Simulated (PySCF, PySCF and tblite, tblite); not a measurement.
# C6H7FO2: conformers and averaged spectra, part 2 of 4

PySCF and tblite. Atoms count from 0.

### Step 4. GFN2-xTB relaxation, conformer 5

What the job is given:

```
{"job": {"xc": "GFN2-xTB", "basis": "xTB", "kind": "relax"}, "charge": 0, "multiplicity": 1}
C      2.319300    -0.784100    -0.514500
C      1.003400    -0.548500    -0.751000
C      0.008400    -0.116900     0.306500
F      0.632300     0.036400     1.502900
C     -0.632400     1.208300    -0.081400
C     -0.593000     2.335100     0.637200
C     -1.112900    -1.186100     0.410300
O     -1.410300    -1.833400     1.410600
O     -1.797900    -1.407400    -0.736100
H      2.738200    -0.655600     0.480300
H      2.969700    -1.098000    -1.315800
H      0.622600    -0.698800    -1.748600
H     -1.167700     1.229500    -1.028300
H     -1.061700     3.245800     0.290300
H     -0.074400     2.379800     1.597600
H     -2.451200    -2.097200    -0.471400
```

The log of the run:

```text
step      E/eV     max force
  0    -794.81713    2.316
  1    -794.87576    2.711
  2    -794.94964    0.665
  3    -794.96551    0.570
  4    -794.99719    0.564
  5    -795.01621    0.268
  6    -795.02524    0.223
  7    -795.03001    0.172
  8    -795.03252    0.146
  9    -795.03479    0.127
 10    -795.03706    0.142
 11    -795.03903    0.119
 12    -795.04041    0.088
 13    -795.04132    0.077
 14    -795.04207    0.062
 15    -795.04263    0.057
 16    -795.04291    0.038
 17    -795.04291    0.038
 18    -795.04299    0.029
 19    -795.04308    0.034
 20    -795.04310    0.019
 21    -795.04311    0.013
 22    -795.04315    0.012
 23    -795.04316    0.011
 24    -795.04317    0.014
 25    -795.04319    0.013
 26    -795.04320    0.011
 27    -795.04321    0.011
 28    -795.04322    0.009
 29    -795.04323    0.008
 30    -795.04324    0.008
 31    -795.04325    0.009
 32    -795.04327    0.010
 33    -795.04328    0.011
 34    -795.04329    0.010
 35    -795.04330    0.008
 36    -795.04331    0.006
 37    -795.04331    0.005
 38    -795.04332    0.005
 39    -795.04332    0.005
 40    -795.04333    0.006
 41    -795.04333    0.006
 42    -795.04334    0.005
 43    -795.04334    0.004
```

Relaxing gained 0.226 eV and moved the atoms by 0.07 Å on average (rms).

GFN2-xTB relaxation, conformer 6:

What the job is given:

```
{"job": {"xc": "GFN2-xTB", "basis": "xTB", "kind": "relax"}, "charge": 0, "multiplicity": 1}
C      2.094500    -0.815500    -0.242900
C      1.161900    -0.156900    -0.982200
C     -0.326100    -0.064400    -0.747300
F     -0.923600    -0.424500    -1.943800
C     -0.855400    -1.026100     0.310800
C     -1.256700    -0.770700     1.557000
C     -0.725800     1.418900    -0.443800
O     -1.711700     2.013400    -0.842600
O      0.119600     2.065100     0.401600
H      1.827000    -1.370200     0.658900
H      3.130000    -0.796400    -0.532100
H      1.507600     0.372600    -1.853100
H     -0.917700    -2.052500    -0.036700
H     -1.607400    -1.575500     2.192400
H     -1.231800     0.233100     1.995600
H     -0.292200     2.958400     0.497000
```

The log of the run:

```text
step      E/eV     max force
  0    -794.70567    2.404
  1    -794.77181    1.967
  2    -794.83288    0.682
  3    -794.85409    0.567
  4    -794.88901    0.606
  5    -794.90361    0.292
  6    -794.91220    0.170
  7    -794.91629    0.196
  8    -794.91935    0.126
  9    -794.92097    0.129
 10    -794.92262    0.143
 11    -794.92463    0.190
 12    -794.92730    0.155
 13    -794.92943    0.117
 14    -794.93144    0.126
 15    -794.93323    0.104
 16    -794.93489    0.105
 17    -794.93630    0.093
 18    -794.93748    0.099
 19    -794.93849    0.123
 20    -794.93950    0.117
 21    -794.94062    0.094
 22    -794.94175    0.086
 23    -794.94267    0.082
 24    -794.94337    0.069
 25    -794.94399    0.056
 26    -794.94458    0.059
 27    -794.94499    0.045
 28    -794.94522    0.041
 29    -794.94538    0.036
 30    -794.94538    0.036
 31    -794.94547    0.031
 32    -794.94569    0.056
 33    -794.94577    0.055
 34    -794.94591    0.053
 35    -794.94634    0.042
 36    -794.94649    0.044
 37    -794.94690    0.063
 38    -794.94756    0.079
 39    -794.94800    0.090
 40    -794.94855    0.081
 41    -794.94924    0.076
 42    -794.95012    0.092
 43    -794.95101    0.073
 44    -794.95191    0.109
 45    -794.95292    0.122
 46    -794.95425    0.109
 47    -794.95586    0.111
 48    -794.95729    0.091
 49    -794.95831    0.078
 50    -794.95917    0.113
 51    -794.96047    0.110
 52    -794.96204    0.086
 53    -794.96445    0.144
 54    -794.96579    0.128
 55    -794.96763    0.107
 56    -794.96730    0.278
 57    -794.97144    0.122
 58    -794.97269    0.068
 59    -794.97388    0.098
 60    -794.97495    0.103
 61    -794.97970    0.079
 62    -794.98032    0.075
 63    -794.98111    0.066
 64    -794.98196    0.092
 65    -794.98250    0.064
 66    -794.98317    0.073
 67    -794.98364    0.055
 68    -794.98402    0.045
 69    -794.98424    0.042
 70    -794.98442    0.029
 71    -794.98449    0.019
 72    -794.98454    0.019
 73    -794.98459    0.022
 74    -794.98466    0.023
 75    -794.98472    0.024
 76    -794.98476    0.016
 77    -794.98480    0.012
 78    -794.98482    0.010
 79    -794.98485    0.012
 80    -794.98487    0.012
 81    -794.98488    0.009
 82    -794.98489    0.008
 83    -794.98490    0.007
 84    -794.98491    0.009
 85    -794.98492    0.009
 86    -794.98493    0.007
 87    -794.98494    0.007
 88    -794.98494    0.007
 89    -794.98496    0.011
 90    -794.98497    0.013
 91    -794.98499    0.011
 92    -794.98500    0.008
 93    -794.98501    0.009
 94    -794.98502    0.009
 95    -794.98503    0.009
 96    -794.98504    0.008
 97    -794.98506    0.008
 98    -794.98507    0.012
 99    -794.98507    0.009
100    -794.98508    0.007
101    -794.98510    0.007
102    -794.98510    0.009
103    -794.98512    0.010
104    -794.98513    0.011
105    -794.98514    0.010
106    -794.98514    0.006
107    -794.98515    0.006
108    -794.98516    0.006
109    -794.98516    0.006
110    -794.98516    0.005
111    -794.98517    0.008
112    -794.98518    0.008
113    -794.98519    0.007
114    -794.98520    0.010
115    -794.98521    0.010
116    -794.98522    0.009
117    -794.98523    0.007
118    -794.98524    0.007
119    -794.98524    0.007
120    -794.98525    0.006
121    -794.98526    0.007
122    -794.98526    0.007
123    -794.98527    0.007
124    -794.98528    0.007
125    -794.98528    0.004
126    -794.98528    0.004
```

The energy fell by 0.280 eV, and the atoms moved 0.39 Å (root mean square).

### Step 5. Shieldings, conformer 1: B97-2/pcSseg-1 in acetone

What the job is given:

```
{"job": {"xc": "B97-2", "basis": "pcSseg-1", "solvent": "acetone", "kind": "nmr", "pop": true}, "charge": 0, "multiplicity": 1}
C      2.483160     0.006861    -0.299073
C      1.302152    -0.030217     0.284970
C     -0.006215     0.135446    -0.448032
F      0.218524     0.443053    -1.775192
C     -0.817365    -1.140537    -0.384941
C     -1.380761    -1.613381     0.709253
C     -0.801552     1.273209     0.199362
O     -1.007227     1.349438     1.380305
O     -1.252329     2.147889    -0.687389
H      2.585795     0.166323    -1.359241
H      3.390498    -0.121585     0.264503
H      1.175569    -0.183440     1.345830
H     -0.881654    -1.648935    -1.336062
H     -1.934909    -2.535679     0.696246
H     -1.323772    -1.093220     1.650566
H     -1.757510     2.853718    -0.252514
```

The log of the run:

```text
coarse grid: 14120 points
cycle   1  E = -482.6087748701  dE =  1.450e+00  |g| = 1.082e+00  |ddm| = 3.624e+00
cycle   2  E = -482.1900575202  dE =  4.187e-01  |g| = 1.865e+00  |ddm| = 1.819e+00
cycle   3  E = -482.8078618822  dE = -6.178e-01  |g| = 2.660e-01  |ddm| = 1.298e+00
cycle   4  E = -482.8206529384  dE = -1.279e-02  |g| = 9.260e-02  |ddm| = 2.202e-01
cycle   5  E = -482.8219853593  dE = -1.332e-03  |g| = 2.693e-02  |ddm| = 6.305e-02
cycle   6  E = -482.8221400938  dE = -1.547e-04  |g| = 6.434e-03  |ddm| = 2.425e-02
cycle   7  E = -482.8221473867  dE = -7.293e-06  |g| = 2.790e-03  |ddm| = 5.864e-03
final grid: 138872 points
cycle   8  E = -482.8971865392  dE = -7.470e-05  |g| = 7.904e-03  |ddm| = 3.436e-02
cycle   9  E = -482.8971730574  dE =  1.348e-05  |g| = 1.141e-02  |ddm| = 1.424e-02
cycle  10  E = -482.8971969887  dE = -2.393e-05  |g| = 1.353e-03  |ddm| = 8.818e-03
cycle  11  E = -482.8971973320  dE = -3.433e-07  |g| = 4.620e-04  |ddm| = 1.123e-03
cycle  12  E = -482.8971973651  dE = -3.306e-08  |g| = 1.338e-04  |ddm| = 3.166e-04
cycle  13  E = -482.8971973686  dE = -3.499e-09  |g| = 3.757e-05  |ddm| = 1.161e-04
cycle  14  E = -482.8971973688  dE = -2.583e-10  |g| = 1.207e-05  |ddm| = 3.137e-05
converged SCF energy = -482.8971973688

GIAO shielding tensors (ppm)
atom      isotropic    diamagn.    paramagn.     s11        s22        s33       span
  0 C       69.547     252.164    -182.617    -39.509     69.961    178.189    217.697
  1 C       42.695     258.730    -216.035    -67.810     64.440    131.454    199.265
  2 C       86.896     243.208    -156.312     68.053     77.521    115.115     47.062
  3 F      378.092     475.614     -97.522    337.809    388.257    408.210     70.401
  4 C       43.516     255.640    -212.124    -65.799     65.911    130.437    196.237
  5 C       62.885     255.761    -192.876    -48.542     62.442    174.756    223.298
  6 C       10.763     252.441    -241.678    -84.715     42.626     74.379    159.095
  7 O      -50.749     404.650    -455.399   -254.853   -179.504    282.111    536.964
  8 O      128.999     390.656    -261.657    -25.413    184.084    228.328    253.741
  9 H       25.975      31.103      -5.128     22.857     24.387     30.681      7.824
 10 H       26.076      28.637      -2.561     23.615     25.030     29.582      5.967
 11 H       25.378      32.778      -7.400     23.428     23.824     28.883      5.455
 12 H       25.231      31.385      -6.153     23.536     23.850     28.309      4.774
 13 H       26.022      28.370      -2.348     23.756     25.123     29.186      5.431
 14 H       25.638      32.504      -6.866     22.591     24.328     29.996      7.405
 15 H       24.336      28.533      -4.197     19.078     20.692     33.240     14.162
```

It took 61 s on 1 thread of Arm Neoverse N1, shared host; peak memory 1 GiB.

This run: HOMO -7.51 eV, LUMO -0.49 eV; dipole 0.42 D.

Orbitals, density, ELF and potential are computed afterwards from the orbital file.

Frontier orbitals at B97-2/pcSseg-1, with the share of their density that lies nearest to each atom:

| orbital | energy (eV) | lies on |
| --- | --- | --- |
| HOMO | -7.51 | C0, C1, C5 about 21 % each; C4 18 % |
| LUMO | -0.49 | C6 25 %; C4, C5 about 15 % each; O7 12 % |

ELF in a plane through or near 5 of the atoms.

Ten even steps from ' ' (0.00) to '@' (1.00):
```
                                                        
                                                        
                                                        
                              ..++##++                  
                          ::::++@@@@@@++                
                        ..==**####%%**..                
                          --++####--..                  
            ..::--::    ..++++--::==..                  
            ::==++++--::==%%@@**++==..                  
          ::==++++%%**##%%++==++::                      
        ::**##--==%%==::%%**====..::----::..            
        ==##%%##++%%%%**--..::==******++--..            
        ..======++####==  ..==%%##----**++..            
              ..--++--    ::++####++@@@@@@##..          
                          ..==++==**@@@@@@@@..          
                                  ..++%%##..            
                                                        
                                                        
                                                        
                                                        
```
The map spans 11.7 Å across and 11.3 Å up, centred on the molecule. Atoms in the plane (x, y in Å): C0 (-2.5, -0.3), C5 (1.7, -1.5), C6 (0.7, 1.3), H13 (2.3, -2.3), H15 (1.4, 3.1).

log10 of the density (e/Å³) in the same plane.

Ten even steps from '0' (-4.0) to '9' (1.4):
```
0000000000000000000000000000
0000000000000000000000000000
0000000000000011221000000000
0000000000001234444210000000
0000000000013456665420000000
0000000000124567776420000000
0000012222334677765421000000
0000223444445679765421000000
0002345555566777765421000000
0012456777777777654432100000
0013467898877776665543200000
0013456777776666777654210000
0012345555555556798764310000
0001233444444456677765320000
0000012222223344566664310000
0000000000001223344443100000
0000000000000001122221000000
0000000000000000000000000000
0000000000000000000000000000
0000000000000000000000000000
```
The map spans 11.7 Å across and 11.3 Å up, centred on the molecule. Atoms in the plane (x, y in Å): C0 (-2.5, -0.3), C5 (1.7, -1.5), C6 (0.7, 1.3), H13 (2.3, -2.3), H15 (1.4, 3.1).

On the surface of density 0.002 e/bohr³ the electrostatic potential runs from -1.47 V near O7 to 2.68 V near H15.

### Step 6. Single-point energy, conformer 1: B3LYP/def2-SVP in acetone

Changed since step 5:

```diff
@@ -1,2 +1,2 @@
-{"job": {"xc": "B97-2", "basis": "pcSseg-1", "solvent": "acetone", "kind": "nmr", "pop": true}, "charge": 0, "multiplicity": 1}
+{"job": {"xc": "B3LYP", "basis": "def2-SVP", "solvent": "acetone", "kind": "sp"}, "charge": 0, "multiplicity": 1}
 C      2.483160     0.006861    -0.299073
```

The log of the run:

```text
coarse grid: 14120 points
cycle   1  E = -482.4189286825  dE =  1.396e+00  |g| = 1.109e+00  |ddm| = 4.351e+00
cycle   2  E = -481.9188490126  dE =  5.001e-01  |g| = 1.972e+00  |ddm| = 2.552e+00
cycle   3  E = -482.6346807213  dE = -7.158e-01  |g| = 2.909e-01  |ddm| = 1.771e+00
cycle   4  E = -482.6504806595  dE = -1.580e-02  |g| = 1.010e-01  |ddm| = 3.025e-01
cycle   5  E = -482.6521463785  dE = -1.666e-03  |g| = 3.045e-02  |ddm| = 9.009e-02
cycle   6  E = -482.6523558934  dE = -2.095e-04  |g| = 7.054e-03  |ddm| = 3.420e-02
cycle   7  E = -482.6523653900  dE = -9.497e-06  |g| = 2.870e-03  |ddm| = 7.866e-03
final grid: 138872 points
cycle   8  E = -482.7483131996  dE = -4.164e-05  |g| = 8.164e-03  |ddm| = 3.854e-02
cycle   9  E = -482.7482845204  dE =  2.868e-05  |g| = 1.411e-02  |ddm| = 1.978e-02
cycle  10  E = -482.7483279552  dE = -4.343e-05  |g| = 1.461e-03  |ddm| = 1.259e-02
cycle  11  E = -482.7483284351  dE = -4.799e-07  |g| = 3.499e-04  |ddm| = 1.419e-03
cycle  12  E = -482.7483284528  dE = -1.769e-08  |g| = 1.616e-04  |ddm| = 4.350e-04
cycle  13  E = -482.7483284577  dE = -4.954e-09  |g| = 4.463e-05  |ddm| = 1.493e-04
cycle  14  E = -482.7483284581  dE = -4.003e-10  |g| = 1.175e-05  |ddm| = 4.950e-05
converged SCF energy = -482.7483284581
```

It took 20 s on 1 thread of Arm Neoverse N1, shared host; peak memory 0.64 GiB.

In short: HOMO -7.39 eV, LUMO -0.43 eV; dipole 0.50 D.

### Step 7. Shieldings, conformer 2: B97-2/pcSseg-1 in acetone

What the job is given:

```
{"job": {"xc": "B97-2", "basis": "pcSseg-1", "solvent": "acetone", "kind": "nmr", "pop": false}, "charge": 0, "multiplicity": 1}
C      2.296003    -0.361430     0.744992
C      1.268220    -0.623363    -0.037620
C     -0.103897    -0.020230     0.145908
F     -0.135817     0.780092     1.266362
C     -0.502005     0.766033    -1.080145
C     -0.779135     2.054608    -1.067709
C     -1.106606    -1.169105     0.318299
O     -1.284452    -2.017436    -0.513014
O     -1.746839    -1.118835     1.476167
H      2.212887     0.314172     1.579354
H      3.257992    -0.812428     0.575528
H      1.328176    -1.302978    -0.874517
H     -0.546593     0.166233    -1.976827
H     -1.056332     2.576416    -1.966762
H     -0.735622     2.632897    -0.160447
H     -2.373581    -1.855702     1.559023
```

The log of the run:

```text
coarse grid: 14120 points
cycle   1  E = -482.6110629088  dE =  1.450e+00  |g| = 1.084e+00  |ddm| = 3.621e+00
cycle   2  E = -482.1844957678  dE =  4.266e-01  |g| = 1.877e+00  |ddm| = 1.843e+00
cycle   3  E = -482.8117946676  dE = -6.273e-01  |g| = 2.619e-01  |ddm| = 1.314e+00
cycle   4  E = -482.8241928682  dE = -1.240e-02  |g| = 9.430e-02  |ddm| = 2.214e-01
cycle   5  E = -482.8256045748  dE = -1.412e-03  |g| = 2.599e-02  |ddm| = 6.360e-02
cycle   6  E = -482.8257469653  dE = -1.424e-04  |g| = 6.770e-03  |ddm| = 2.319e-02
cycle   7  E = -482.8257552158  dE = -8.250e-06  |g| = 2.800e-03  |ddm| = 6.031e-03
final grid: 138872 points
cycle   8  E = -482.9004521047  dE = -7.273e-05  |g| = 8.478e-03  |ddm| = 3.500e-02
cycle   9  E = -482.9004341785  dE =  1.793e-05  |g| = 1.268e-02  |ddm| = 1.579e-02
cycle  10  E = -482.9004642528  dE = -3.007e-05  |g| = 1.630e-03  |ddm| = 9.734e-03
cycle  11  E = -482.9004647469  dE = -4.941e-07  |g| = 4.340e-04  |ddm| = 1.275e-03
cycle  12  E = -482.9004647742  dE = -2.724e-08  |g| = 1.344e-04  |ddm| = 3.052e-04
cycle  13  E = -482.9004647777  dE = -3.523e-09  |g| = 4.251e-05  |ddm| = 1.216e-04
cycle  14  E = -482.9004647780  dE = -3.409e-10  |g| = 1.154e-05  |ddm| = 3.491e-05
converged SCF energy = -482.9004647780

GIAO shielding tensors (ppm)
atom      isotropic    diamagn.    paramagn.     s11        s22        s33       span
  0 C       68.142     252.541    -184.398    -41.945     67.806    178.566    220.511
  1 C       45.703     259.148    -213.445    -66.677     64.849    138.938    205.616
  2 C       84.932     239.122    -154.189     69.669     74.414    110.714     41.045
  3 F      389.803     476.649     -86.847    366.228    379.185    423.997     57.769
  4 C       45.701     259.137    -213.436    -66.669     64.831    138.941    205.611
  5 C       68.148     252.536    -184.388    -41.946     67.819    178.570    220.516
  6 C       11.698     252.928    -241.230    -85.174     46.155     74.112    159.286
  7 O      -55.566     404.088    -459.654   -258.503   -191.765    283.570    542.073
  8 O      129.897     391.062    -261.165    -23.182    186.041    226.831    250.013
  9 H       25.877      31.463      -5.586     22.696     24.298     30.638      7.942
 10 H       26.013      28.391      -2.378     23.594     24.960     29.485      5.891
 11 H       25.320      32.112      -6.791     23.738     23.905     28.319      4.581
 12 H       25.318      32.109      -6.791     23.735     23.902     28.317      4.582
 13 H       26.014      28.388      -2.374     23.594     24.962     29.487      5.892
 14 H       25.879      31.464      -5.586     22.697     24.298     30.641      7.945
 15 H       24.381      28.191      -3.810     19.135     20.689     33.319     14.184
```

It took 45 s on 1 thread of Arm Neoverse N1, shared host; peak memory 1 GiB.

Key values: HOMO -7.59 eV, LUMO -0.45 eV; dipole 0.17 D.

(Part 2 of 4 ends here.)
